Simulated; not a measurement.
# SrTe: the cost of one run

Program: an electronic-structure code. Level of theory: DFT PBE, scalar-relativistic, plane waves, PAW. These are calculated values, not measurements.

1 further run of the same task is left out (it didn't finish).

## Step 1: The starting structure

Symmetry: Pm-3m, No. 221, cubic system. Conventional cell: a = 4.088 Å, b = 4.088 Å, c = 4.088 Å, α = 90.00°, β = 90.00°, γ = 90.00°. Sr (site symmetry m-3m) is surrounded by 8 Te at 3.54 Å. Te (site symmetry m-3m) is surrounded by 8 Sr at 3.54 Å.

Coordinates:

```cif
data_structure
_symmetry_space_group_name_H-M 'Pm-3m'
_symmetry_Int_Tables_number 221
_cell_length_a 4.0879
_cell_length_b 4.0879
_cell_length_c 4.0879
_cell_angle_alpha 90.000
_cell_angle_beta 90.000
_cell_angle_gamma 90.000
_cell_volume 68.31
loop_
_atom_site_label
_atom_site_type_symbol
_atom_site_symmetry_multiplicity
_atom_site_Wyckoff_symbol
_atom_site_fract_x
_atom_site_fract_y
_atom_site_fract_z
_atom_site_occupancy
Sr1 Sr 1 a 0.00000 0.00000 0.00000 1
Te1 Te 1 b 0.50000 0.50000 0.50000 1
```

This is candidate A: structure listed in a database for this formula (Pm-3m, No. 221).

(A quick probe on a coarse mesh, which set the mesh and smearing, is not shown.)

## Step 3: The relaxation (candidate A)

input.yaml

```yaml
crystal:
  lattice:
    - [4.087916, 0.0, 0.0]
    - [0.0, 4.087916, 0.0]
    - [0.0, 0.0, 4.087916]
  atoms:
    - { symbol: Sr, position: [0.0, 0.0, 0.0] }
    - { symbol: Te, position: [0.5, 0.5, 0.5] }
basis:
  ecutwfc: 420
kpoints:
  mp_grid: { grid: [10, 10, 10] }
hamiltonian:
  xc: pbe
scf:
  occupations: { method: gaussian, width: 0.02 }
output:
  forces: true
  stress: true
  eigenvalues: true
relax:
  adjacent_minimum: "off"
  f_tol: 0.01
  max_steps: 80
  cell: { stress_tol: 0.05 }
```

Run with:

```
dft run input.yaml --threads 1 --pin off --max-ram 2560MiB --backend cpu --events-out ev --progress --plain --runs-dir out
```

**Question.** How long does this run take on 1 thread of Arm Neoverse V2, shared host, and how much memory does it need?

About 12 s, with a peak of 0.35 GiB.
